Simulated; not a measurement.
**AlFH5NOSi: molecular dynamics**

Aim: follow the molecule's vibrations and see whether its bonds hold. The start is relaxed first. Runs: 250 steps of 0.25 fs under a Langevin thermostat at 700 K; 250 steps of 0.5 fs under a Langevin thermostat at 2000 K.

All numbers below are computed with an electronic-structure code (RKS PBE0-D4/6-31G).

### 1 Starting point

Bond lengths: Al1–O2 1.780 Å, O2–Si3 1.680 Å, Si3–H4 1.460 Å, Si3–H5 1.460 Å, Si3–H6 1.460 Å, Al1–F7 1.690 Å, Al1–N8 1.920 Å, N8–H9 1.060 Å, N8–H10 1.060 Å. Angles: Al1–O2–Si3 125.0°, O2–Al1–F7 120.0°, O2–Al1–N8 120.0°, F7–Al1–N8 120.0°, O2–Si3–H4 109.5°, O2–Si3–H5 109.5°, O2–Si3–H6 109.5°, H4–Si3–H5 109.4°, H4–Si3–H6 109.4°, H5–Si3–H6 109.4°, Al1–N8–H9 120.0°, Al1–N8–H10 120.0°, H9–N8–H10 120.0°.

Structure file:

```xyz
10

Al    0.0000    0.0000    0.0000
O     0.0000    0.0000    1.7800
Si   -1.3147   -0.4067    2.7436
H    -2.2390   -1.2403    1.9804
H    -0.8506   -1.1432    3.9157
H    -1.9987    0.8095    3.1733
F     1.4635    0.0000   -0.8450
N    -1.6627    0.0000   -0.9600
H    -2.3316   -0.8164   -0.8614
H    -1.9118    0.8164   -1.5886
```

### 2 Preparing the start

Input file input.yaml:

```yaml
crystal:
  periodic: [false, false, false]
  atoms:
    - { symbol: Al, position_ang: [0.0, 0.0, 0.0] }
    - { symbol: O, position_ang: [0.0, 0.0, 1.78] }
    - { symbol: Si, position_ang: [-1.3147, -0.4067, 2.7436] }
    - { symbol: H, position_ang: [-2.239, -1.2403, 1.9804] }
    - { symbol: H, position_ang: [-0.8506, -1.1432, 3.9157] }
    - { symbol: H, position_ang: [-1.9987, 0.8095, 3.1733] }
    - { symbol: F, position_ang: [1.4635, 0.0, -0.845] }
    - { symbol: "N", position_ang: [-1.6627, 0.0, -0.96] }
    - { symbol: H, position_ang: [-2.3316, -0.8164, -0.8614] }
    - { symbol: H, position_ang: [-1.9118, 0.8164, -1.5886] }
basis:
  gaussian: { orbitals: "6-31G" }
hamiltonian:
  xc: pbe0
  dispersion: d4
relax:
  f_tol: 0.02
  max_steps: 40
```

Run with:

```bash
> dft run input.yaml --threads 1 --pin off --max-ram 2048MiB --backend cpu --events-out ev --progress --plain --runs-dir out
```

Log, shortened:

```text
Warning: RAYON_NUM_THREADS=1 ignored (pool sized by the plan → 1); use --threads N
[...]
Functional definition: PBE0
[...]
793 factors; integrals over basis functions are off by at most 1.7e-4 eV
[...]
mean field -20796.95932330 eV, -764.2741584459 hartree, gradient 2.5e-5 eV, S^2 0.000000; 0 other end points of the search recorded, 0 dependent functions left out
[...]
reference -20796.95936119 eV, -764.2741598385 hartree; 28, 28 occupied and 35, 35 virtual orbitals, 793 factors
relax step   1: F+E_penalty+E_count = -20797.12525876 eV  Δ(F+E_penalty+E_count) = +0.000e0 eV  max|allowed force component| = 2.444e0 eV/Å  Δτ_max = 0.0000 Å  (26 SCF iters, accepted)
[...]
relax step   4: F+E_penalty+E_count = -20797.87522503 eV  Δ(F+E_penalty+E_count) = -1.057e-1 eV  max|allowed force component| = 5.732e-1 eV/Å  Δτ_max = 0.2000 Å  (30 SCF iters, accepted)
[...]
relax step   7: F+E_penalty+E_count = -20798.06168052 eV  Δ(F+E_penalty+E_count) = -2.412e-2 eV  max|allowed force component| = 7.142e-1 eV/Å  Δτ_max = 0.1966 Å  (28 SCF iters, accepted)
[...]
relax step  10: F+E_penalty+E_count = -20798.12580078 eV  Δ(F+E_penalty+E_count) = -2.414e-3 eV  max|allowed force component| = 4.339e-1 eV/Å  Δτ_max = 0.1577 Å  (30 SCF iters, accepted)
[...]
relax step  13: F+E_penalty+E_count = -20798.13204591 eV  Δ(F+E_penalty+E_count) = -1.087e-4 eV  max|allowed force component| = 2.122e-2 eV/Å  Δτ_max = 0.0070 Å  (23 SCF iters, accepted)
[...]
relax step  15: F+E_penalty+E_count = -20798.13206929 eV  Δ(F+E_penalty+E_count) = -2.338e-5 eV  max|allowed force component| = 1.193e-2 eV/Å  Δτ_max = 0.0026 Å  (22 SCF iters, accepted)
793 factors; integrals over basis functions are off by at most 1.7e-4 eV
mean field -20797.97232553 eV, -764.3113855913 hartree, gradient 6.7e-6 eV, S^2 0.000000; 1 other end points of the search recorded, 0 dependent functions left out
[...]
reference -20797.97236411 eV, -764.3113870089 hartree; 28, 28 occupied and 35, 35 virtual orbitals, 793 factors
Total energy: -20798.13210786 eV, -764.3172574836 hartree
Atom 0 at    -0.382418     0.068636    -0.103964 Å, force     0.002701     0.002015     0.007996 eV/Å
Atom 1 at    -0.923593    -0.228112     1.469032 Å, force    -0.000981     0.000464    -0.011929 eV/Å
Atom 2 at    -1.343279    -0.502909     3.081169 Å, force     0.001534     0.000392     0.002858 eV/Å
Atom 3 at    -2.603445    -1.323896     3.144683 Å, force     0.000802     0.000451     0.000830 eV/Å
Atom 4 at    -0.242782    -1.245666     3.788926 Å, force    -0.001191    -0.001021     0.000644 eV/Å
Atom 5 at    -1.580344     0.807490     3.782078 Å, force     0.000123    -0.000457    -0.000326 eV/Å
Atom 6 at     1.259268     0.442598    -0.372122 Å, force    -0.003573    -0.000967     0.000466 eV/Å
Atom 7 at    -1.450787     0.012278    -1.518160 Å, force     0.000541     0.000007    -0.002164 eV/Å
Atom 8 at    -2.435762    -0.199162    -1.471365 Å, force     0.000585    -0.000397     0.001339 eV/Å
Atom 9 at    -1.142458     0.188042    -2.462278 Å, force    -0.000540    -0.000487     0.000286 eV/Å
Dipole moment:    -0.534450    -0.104550    -0.053146 e Å
```

Run time: 59 s. Hardware: 1 thread of Intel Xeon at 2.60GHz (Ice Lake), shared host; peak memory 0.21 GiB.

Step by step:

| step | energy from step 1 (eV) | largest force component (eV/Å) |
| --- | --- | --- |
| 1 | 0.0000 | 2.4442 |
| 2 | -0.4832 | 1.2143 |
| 3 | -0.6443 | 1.2077 |
| 4 | -0.7500 | 0.5732 |
| 5 | -0.8440 | 0.3891 |
| 6 | -0.9123 | 0.2101 |
| 7 | -0.9364 | 0.7142 |
| 8 | -0.9924 | 0.1251 |
| 9 | -0.9981 | 0.0797 |
| 10 | -1.0005 | 0.4339 |
| 11 | -1.0066 | 0.0289 |
| 12 | -1.0067 | 0.0507 |
| 13 | -1.0068 | 0.0212 |
| 14x | -1.0068 | 0.0185 |
| 15 | -1.0068 | 0.0119 |

Step 1 is the start. 1 step was tried and not accepted (14; marked x where the table lists them).

After: Bond lengths: Al1–O2 1.690 Å, O2–Si3 1.688 Å, Si3–H4 1.505 Å, Si3–H5 1.505 Å, Si3–H6 1.505 Å, Al1–F7 1.705 Å, Al1–N8 1.773 Å, N8–H9 1.008 Å, N8–H10 1.009 Å. Angles: Al1–O2–Si3 175.6°, O2–Al1–F7 119.6°, O2–Al1–N8 122.9°, F7–Al1–N8 117.5°, O2–Si3–H4 109.7°, O2–Si3–H5 110.3°, O2–Si3–H6 110.0°, H4–Si3–H5 108.9°, H4–Si3–H6 108.9°, H5–Si3–H6 109.0°, Al1–N8–H9 123.9°, Al1–N8–H10 123.8°, H9–N8–H10 112.2°.

### 3 Run 1

250 steps of 0.25 fs under a Langevin thermostat at 700 K, from the relaxed start.

Input file input.yaml:

```yaml
crystal:
  periodic: [false, false, false]
  atoms:
    - { symbol: Al, position_ang: [-0.382418, 0.068636, -0.103964] }
    - { symbol: O, position_ang: [-0.923593, -0.228112, 1.469032] }
    - { symbol: Si, position_ang: [-1.343279, -0.502909, 3.081169] }
    - { symbol: H, position_ang: [-2.603445, -1.323896, 3.144683] }
    - { symbol: H, position_ang: [-0.242782, -1.245666, 3.788926] }
    - { symbol: H, position_ang: [-1.580344, 0.80749, 3.782078] }
    - { symbol: F, position_ang: [1.259268, 0.442598, -0.372122] }
    - { symbol: "N", position_ang: [-1.450787, 0.012278, -1.51816] }
    - { symbol: H, position_ang: [-2.435762, -0.199162, -1.471365] }
    - { symbol: H, position_ang: [-1.142458, 0.188042, -2.462278] }
basis:
  gaussian: { orbitals: "6-31G" }
hamiltonian:
  xc: pbe0
  dispersion: d4
md:
  timestep: 0.25
  n_steps: 250
  ensemble: nvt_langevin
  temperature: 700.0
  initial_velocities: maxwell_boltzmann
  seed: 871559
  friction: 0.02
```

Run with:

```bash
> dft run input.yaml --threads 1 --pin off --max-ram 2048MiB --backend cpu --events-out ev --progress --plain --runs-dir out
```

Log, shortened:

```text
Warning: RAYON_NUM_THREADS=1 ignored (pool sized by the plan → 1); use --threads N
[...]
[... 1 set-up line as earlier in the session ...]
[...]
795 factors; integrals over basis functions are off by at most 1.7e-4 eV
[...]
mean field -20797.97233479 eV, -764.3113859314 hartree, gradient 1.6e-5 eV, S^2 0.000000; 0 other end points of the search recorded, 0 dependent functions left out
[...]
reference -20797.97237317 eV, -764.3113873421 hartree; 28, 28 occupied and 35, 35 virtual orbitals, 795 factors
md step     0: t =     0.00 fs  T =   630.0 K  F+E_penalty+E_count = -20798.13207855 eV  E_kin = 0.814338 eV  (25 SCF iters)
[...]
md step    30: t =     7.50 fs  T =   366.1 K  F+E_penalty+E_count = -20797.74630508 eV  E_kin = 0.473167 eV  (24 SCF iters)
[...]
md step    60: t =    15.00 fs  T =   197.1 K  F+E_penalty+E_count = -20797.65815731 eV  E_kin = 0.254746 eV  (23 SCF iters)
[...]
md step    90: t =    22.50 fs  T =   326.6 K  F+E_penalty+E_count = -20797.79021056 eV  E_kin = 0.422170 eV  (27 SCF iters)
[...]
md step   120: t =    30.00 fs  T =   358.7 K  F+E_penalty+E_count = -20797.91335315 eV  E_kin = 0.463598 eV  (24 SCF iters)
md step   121: t =    30.25 fs  T =   371.1 K  F+E_penalty+E_count = -20797.92081561 eV  E_kin = 0.479702 eV  (24 SCF iters)
md step   122: t =    30.50 fs  T =   353.2 K  F+E_penalty+E_count = -20797.92454449 eV  E_kin = 0.456548 eV  (24 SCF iters)
```

### 4 The log goes on: dynamics from the start

Output, continued, shortened:

```text
md step   123: t =    30.75 fs  T =   336.3 K  F+E_penalty+E_count = -20797.92363560 eV  E_kin = 0.434693 eV  (23 SCF iters)
[...]
md step   155: t =    38.75 fs  T =   346.1 K  F+E_penalty+E_count = -20797.80839396 eV  E_kin = 0.447370 eV  (23 SCF iters)
[...]
md step   187: t =    46.75 fs  T =   284.4 K  F+E_penalty+E_count = -20797.68155969 eV  E_kin = 0.367620 eV  (25 SCF iters)
[...]
md step   219: t =    54.75 fs  T =   340.4 K  F+E_penalty+E_count = -20797.75543222 eV  E_kin = 0.439954 eV  (24 SCF iters)
[...]
md step   249: t =    62.25 fs  T =   377.4 K  F+E_penalty+E_count = -20797.65191589 eV  E_kin = 0.487834 eV  (24 SCF iters)
[...]
md step   250: t =    62.50 fs  T =   360.9 K  F+E_penalty+E_count = -20797.66770920 eV  E_kin = 0.466460 eV  (26 SCF iters)
Total energy: -20797.66774793 eV, -764.3001925711 hartree
Atom 0 at    -0.380895    -0.059586    -0.077511 Å, force     1.072546    -0.081216     0.954067 eV/Å
Atom 1 at    -0.811256    -0.410418     1.502068 Å, force    -0.628611     0.086571    -0.906081 eV/Å
Atom 2 at    -1.260362    -0.627239     3.076161 Å, force     1.442450    -0.369564     1.697125 eV/Å
Atom 3 at    -2.436704    -1.482156     3.390721 Å, force    -0.694722     0.281481    -0.302260 eV/Å
Atom 4 at    -0.176801    -1.516754     3.676329 Å, force    -0.055989     0.286440     0.074641 eV/Å
Atom 5 at    -1.170260     0.732826     3.769223 Å, force    -0.430216    -0.400032    -0.099447 eV/Å
Atom 6 at     1.246015     0.337984    -0.300114 Å, force     0.509469    -0.031861    -0.191100 eV/Å
Atom 7 at    -1.448087     0.068650    -1.420083 Å, force    -2.552212     1.620967    -1.678231 eV/Å
Atom 8 at    -2.399985     0.494376    -1.308592 Å, force     1.103859    -1.028043     0.023848 eV/Å
Atom 9 at    -1.202466     0.195422    -2.401279 Å, force     0.233425    -0.364743     0.427438 eV/Å
Dipole moment:    -0.675924     0.100796    -0.165834 e Å
```

It took 12 min on 1 thread of Intel Xeon at 2.60GHz (Ice Lake), shared host; peak memory 0.16 GiB.

### 5 What the atoms did

The trajectory, every 13 steps (energies from step 0):

| time (fs) | T (K) | potential energy change (meV/atom) |
| --- | --- | --- |
| 0.0 | 630 | 0.0 |
| 3.2 | 497 | 21.0 |
| 6.5 | 357 | 38.8 |
| 9.8 | 228 | 44.5 |
| 13.0 | 270 | 41.2 |
| 16.2 | 241 | 42.8 |
| 19.5 | 358 | 33.5 |
| 22.8 | 306 | 35.9 |
| 26.0 | 306 | 30.3 |
| 29.2 | 372 | 25.8 |
| 32.5 | 286 | 26.6 |
| 35.8 | 346 | 22.6 |
| 39.0 | 354 | 31.4 |
| 42.2 | 327 | 52.1 |
| 45.5 | 380 | 39.6 |
| 48.8 | 363 | 42.4 |
| 52.0 | 267 | 52.8 |
| 55.2 | 320 | 38.6 |
| 58.5 | 428 | 43.9 |
| 61.8 | 307 | 51.2 |
| 62.5 | 361 | 46.4 |

time (fs), T (K) and a bar:
```
      0.0        630 ##############################
      2.8        455 ##################
      5.5        428 #################
      8.2        368 #############
     10.8        176 
     13.5        259 ######
     16.2        241 ####
     19.0        343 ###########
     21.8        376 #############
     24.5        313 #########
     27.2        316 #########
     30.0        359 ############
     32.5        286 #######
     35.2        337 ###########
     38.0        312 #########
     40.8        381 ##############
     43.5        335 ##########
     46.2        336 ###########
     49.0        354 ############
     51.8        267 ######
     54.2        323 ##########
     57.0        313 #########
     59.8        357 ############
     62.5        361 ############
```

### 6 Frames from the trajectory

Extended XYZ, with forces in eV/Å:

```xyz
10
time_fs=7.8 T=385 dE=0.3793
Al   -0.403    0.112   -0.118   -0.051   -0.686    0.811
O    -0.913   -0.293    1.503   -0.023    0.698   -1.289
Si   -1.335   -0.509    3.147    0.685   -0.415   -1.221
H    -2.699   -1.169    3.252    0.343   -0.168    0.100
H    -0.096   -1.287    3.577   -0.634    0.016    0.565
H    -1.474    0.803    3.818    0.083    0.389    0.344
F     1.294    0.428   -0.399   -1.071   -0.098    0.135
N    -1.464    0.000   -1.574   -1.811    0.386    0.222
H    -2.517   -0.041   -1.678    1.949   -0.138    0.812
H    -1.107    0.217   -2.484    0.529    0.015   -0.478
10
time_fs=15.5 T=190 dE=0.4704
Al   -0.403    0.133   -0.104   -0.296   -0.886    0.641
O    -0.902   -0.327    1.510   -0.155    0.909   -0.693
Si   -1.337   -0.517    3.177   -0.213    0.680   -1.312
H    -2.727   -1.175    3.231    0.545    0.209    0.162
H    -0.216   -1.353    3.603    0.280   -0.561    0.781
H    -1.350    0.819    3.975   -0.061   -0.627   -0.441
F     1.289    0.421   -0.392   -0.842   -0.021    0.120
N    -1.449    0.036   -1.603   -0.876    0.326    2.159
H    -2.506    0.031   -1.585    2.220   -0.038   -0.560
H    -0.931    0.202   -2.443   -0.601    0.009   -0.858
10
time_fs=23.5 T=286 dE=0.3965
Al   -0.407    0.089   -0.084    1.008    0.010   -1.008
O    -0.865   -0.328    1.482   -0.761    0.132    1.801
Si   -1.346   -0.539    3.160    1.835    0.208   -0.917
H    -2.621   -1.254    3.179   -0.885    0.060    0.038
H    -0.395   -1.488    3.861    0.041    0.045   -0.235
H    -1.190    0.738    4.013   -0.456   -0.327   -0.608
F     1.290    0.423   -0.382   -1.115   -0.168    0.226
N    -1.408    0.081   -1.581   -2.771   -0.228    0.598
H    -2.475    0.011   -1.682    2.384    0.127    0.737
H    -1.044    0.091   -2.506    0.720    0.141   -0.633
10
time_fs=31.2 T=297 dE=0.2207
Al   -0.399    0.037   -0.097    0.846    0.176    0.363
O    -0.862   -0.350    1.510    0.131    0.054   -0.320
Si   -1.325   -0.580    3.132   -0.697   -0.423   -0.276
H    -2.721   -1.240    3.107    0.496    0.381    0.084
H    -0.475   -1.453    4.017    0.259   -0.162   -0.377
H    -1.318    0.727    3.834   -0.199    0.397    0.076
F     1.283    0.408   -0.358   -0.822   -0.238    0.140
N    -1.405    0.121   -1.574   -1.179   -0.610    0.923
H    -2.435    0.018   -1.563    1.137    0.204   -0.148
H    -0.999   -0.053   -2.473    0.028    0.221   -0.464
10
time_fs=39.0 T=354 dE=0.3139
Al   -0.370   -0.001   -0.085   -0.960    0.144    0.494
O    -0.850   -0.370    1.517    0.765    0.022   -1.578
Si   -1.290   -0.611    3.101   -0.315    0.698    1.012
H    -2.680   -1.116    3.019   -0.339   -0.569    0.269
H    -0.357   -1.465    3.989   -0.364    0.310   -0.576
H    -1.476    0.782    3.697    0.289   -0.314    0.160
F     1.249    0.391   -0.325    0.668   -0.010   -0.122
N    -1.414    0.152   -1.534    0.932   -0.670    0.407
H    -2.397    0.187   -1.611   -1.223    0.199    0.444
H    -1.059   -0.112   -2.432    0.547    0.191   -0.510
10
time_fs=47.0 T=280 dE=0.4654
Al   -0.362   -0.053   -0.055   -0.569    0.767   -1.358
O    -0.822   -0.377    1.489   -0.025   -0.514    0.492
Si   -1.267   -0.623    3.072   -1.683    1.359    0.222
H    -2.731   -1.071    3.068    0.554   -0.609    0.147
H    -0.244   -1.365    3.821    0.191   -0.484    0.318
H    -1.520    0.760    3.650    0.460   -0.142    0.229
F     1.248    0.364   -0.312    0.734   -0.101   -0.159
N    -1.430    0.141   -1.483    2.577   -1.002    1.140
H    -2.325    0.479   -1.562   -2.448    0.739   -0.010
H    -1.023   -0.095   -2.355    0.208   -0.013   -1.020
10
time_fs=54.8 T=340 dE=0.3766
Al   -0.371   -0.070   -0.047    0.587    0.757   -2.423
O    -0.797   -0.373    1.474   -1.085   -0.798    2.375
Si   -1.262   -0.629    3.072   -0.348    0.322   -0.111
H    -2.634   -1.294    3.200    0.459    0.026   -0.100
H    -0.170   -1.379    3.732    0.104   -0.357    0.297
H    -1.359    0.734    3.669   -0.085    0.158    0.298
F     1.254    0.344   -0.296    0.437   -0.131   -0.183
N    -1.460    0.099   -1.448    0.470    0.444   -0.362
H    -2.284    0.672   -1.433   -0.513   -0.218    0.155
H    -1.084    0.085   -2.389   -0.026   -0.204    0.054
10
time_fs=62.5 T=361 dE=0.4644
Al   -0.381   -0.060   -0.077    1.073   -0.081    0.954
O    -0.811   -0.410    1.502   -0.629    0.087   -0.906
Si   -1.260   -0.627    3.076    1.442   -0.370    1.697
H    -2.437   -1.482    3.391   -0.695    0.281   -0.302
H    -0.177   -1.517    3.676   -0.056    0.286    0.075
H    -1.170    0.733    3.769   -0.430   -0.400   -0.099
F     1.246    0.338   -0.300    0.509   -0.032   -0.191
N    -1.448    0.069   -1.420   -2.552    1.621   -1.678
H    -2.400    0.494   -1.309    1.104   -1.028    0.024
H    -1.202    0.195   -2.401    0.233   -0.365    0.427
```

On run 1: Against a set 700 K the second half averages 331 K with a spread of 38 K; 41 meV/atom has gone into potential energy, and a thermostat that acts over some 50 fs has not made it up in 62 fs. The bonding pattern survives the run.

### 7 Run 2

250 steps of 0.5 fs under a Langevin thermostat at 2000 K, from the relaxed start.

Changes to input.yaml since step 3:

```diff
@@ -19,8 +19,8 @@
 md:
-  timestep: 0.25
+  timestep: 0.5
   n_steps: 250
   ensemble: nvt_langevin
-  temperature: 700.0
+  temperature: 2000.0
   initial_velocities: maxwell_boltzmann
-  seed: 871559
-  friction: 0.02
+  seed: 318430
+  friction: 0.05
```

Run with:

```bash
> dft run input.yaml --threads 1 --pin off --max-ram 2048MiB --backend cpu --events-out ev --progress --plain --runs-dir out
```

Log, shortened:

```text
Warning: RAYON_NUM_THREADS=1 ignored (pool sized by the plan → 1); use --threads N
[...]
[... 1 set-up line as earlier in the session ...]
[...]
795 factors; integrals over basis functions are off by at most 1.7e-4 eV
[...]
mean field -20797.97233479 eV, -764.3113859314 hartree, gradient 1.6e-5 eV, S^2 0.000000; 0 other end points of the search recorded, 0 dependent functions left out
[...]
reference -20797.97237317 eV, -764.3113873421 hartree; 28, 28 occupied and 35, 35 virtual orbitals, 795 factors
md step     0: t =     0.00 fs  T =  1800.0 K  F+E_penalty+E_count = -20798.13207855 eV  E_kin = 2.326680 eV  (25 SCF iters)
[...]
md step    18: t =     9.00 fs  T =  1135.2 K  F+E_penalty+E_count = -20797.27059557 eV  E_kin = 1.467317 eV  (31 SCF iters, 3 dispersion substeps)
[...]
md step    36: t =    18.00 fs  T =  1415.6 K  F+E_penalty+E_count = -20796.99066793 eV  E_kin = 1.829858 eV  (31 SCF iters, 3 dispersion substeps)
[...]
md step    54: t =    27.00 fs  T =  1167.0 K  F+E_penalty+E_count = -20797.04698240 eV  E_kin = 1.508480 eV  (30 SCF iters, 3 dispersion substeps)
[...]
md step    72: t =    36.00 fs  T =  1854.8 K  F+E_penalty+E_count = -20797.19582328 eV  E_kin = 2.397499 eV  (31 SCF iters, 3 dispersion substeps)
md step    73: t =    36.50 fs  T =  1702.0 K  F+E_penalty+E_count = -20797.17909955 eV  E_kin = 2.199980 eV  (32 SCF iters, 3 dispersion substeps)
```

### 8 The log goes on: dynamics from the start

The log, continued, shortened:

```text
md step    74: t =    37.00 fs  T =  1720.5 K  F+E_penalty+E_count = -20797.16319360 eV  E_kin = 2.223961 eV  (31 SCF iters, 3 dispersion substeps)
[...]
md step    98: t =    49.00 fs  T =  1728.3 K  F+E_penalty+E_count = -20796.89945181 eV  E_kin = 2.233936 eV  (31 SCF iters, 3 dispersion substeps)
[...]
md step   122: t =    61.00 fs  T =  1984.4 K  F+E_penalty+E_count = -20796.82100749 eV  E_kin = 2.565001 eV  (31 SCF iters, 3 dispersion substeps)
[...]
md step   146: t =    73.00 fs  T =  2056.8 K  F+E_penalty+E_count = -20796.51457816 eV  E_kin = 2.658663 eV  (32 SCF iters, 3 dispersion substeps)
[...]
md step   170: t =    85.00 fs  T =  2270.8 K  F+E_penalty+E_count = -20796.39056563 eV  E_kin = 2.935249 eV  (31 SCF iters, 3 dispersion substeps)
md step   171: t =    85.50 fs  T =  2579.1 K  F+E_penalty+E_count = -20796.50297821 eV  E_kin = 3.333749 eV  (31 SCF iters, 3 dispersion substeps)
md step   172: t =    86.00 fs  T =  2702.7 K  F+E_penalty+E_count = -20796.55432253 eV  E_kin = 3.493531 eV  (31 SCF iters, 3 dispersion substeps)
```

### 9 The output, continued: dynamics from the start

Output, continued, shortened:

```text
md step   173: t =    86.50 fs  T =  2473.9 K  F+E_penalty+E_count = -20796.53196639 eV  E_kin = 3.197735 eV  (28 SCF iters, 3 dispersion substeps)
[...]
md step   192: t =    96.00 fs  T =  1661.5 K  F+E_penalty+E_count = -20796.72481221 eV  E_kin = 2.147627 eV  (31 SCF iters, 3 dispersion substeps)
[...]
md step   211: t =   105.50 fs  T =  2543.9 K  F+E_penalty+E_count = -20795.73132798 eV  E_kin = 3.288191 eV  (31 SCF iters, 3 dispersion substeps)
[...]
md step   230: t =   115.00 fs  T =  2686.4 K  F+E_penalty+E_count = -20795.22021861 eV  E_kin = 3.472432 eV  (30 SCF iters, 3 dispersion substeps)
[...]
md step   249: t =   124.50 fs  T =  1543.4 K  F+E_penalty+E_count = -20794.86914966 eV  E_kin = 1.994973 eV  (32 SCF iters, 3 dispersion substeps)
[...]
Atom 0 at    -0.380190    -0.310124    -0.116676 Å, force     1.543086    -0.345533     4.161618 eV/Å
Atom 1 at    -1.099925    -0.946433     1.438500 Å, force     0.677438     0.014256    -3.777933 eV/Å
Atom 2 at    -0.315228    -0.653830     2.880950 Å, force    -2.829285     1.048917     4.874124 eV/Å
Atom 3 at    -0.940565    -1.728000     4.219966 Å, force     0.743664     1.533694    -2.121177 eV/Å
Atom 4 at     1.113740    -0.852479     3.070233 Å, force     0.935118     0.124261    -0.350339 eV/Å
Atom 5 at    -0.994880     0.927085     3.226689 Å, force     1.388598    -2.037864    -0.188250 eV/Å
Atom 6 at     1.216872     0.477398     0.363113 Å, force    -2.070372    -0.930048    -0.289577 eV/Å
Atom 7 at    -0.673546     0.007706    -1.794965 Å, force     0.546023     2.108270     0.185619 eV/Å
Atom 8 at    -0.358011    -0.682297    -2.485858 Å, force    -0.351828     1.507024    -0.390936 eV/Å
Atom 9 at    -0.378287     1.082651    -1.736040 Å, force    -0.582442    -3.022977    -2.103149 eV/Å
Dipole moment:     0.149870    -0.095852    -0.632846 e Å
```

Run time: 13 min. Hardware: 1 thread of Intel Xeon at 2.60GHz (Ice Lake), shared host; peak memory 0.16 GiB.

(Continued in part 2 of 2.)
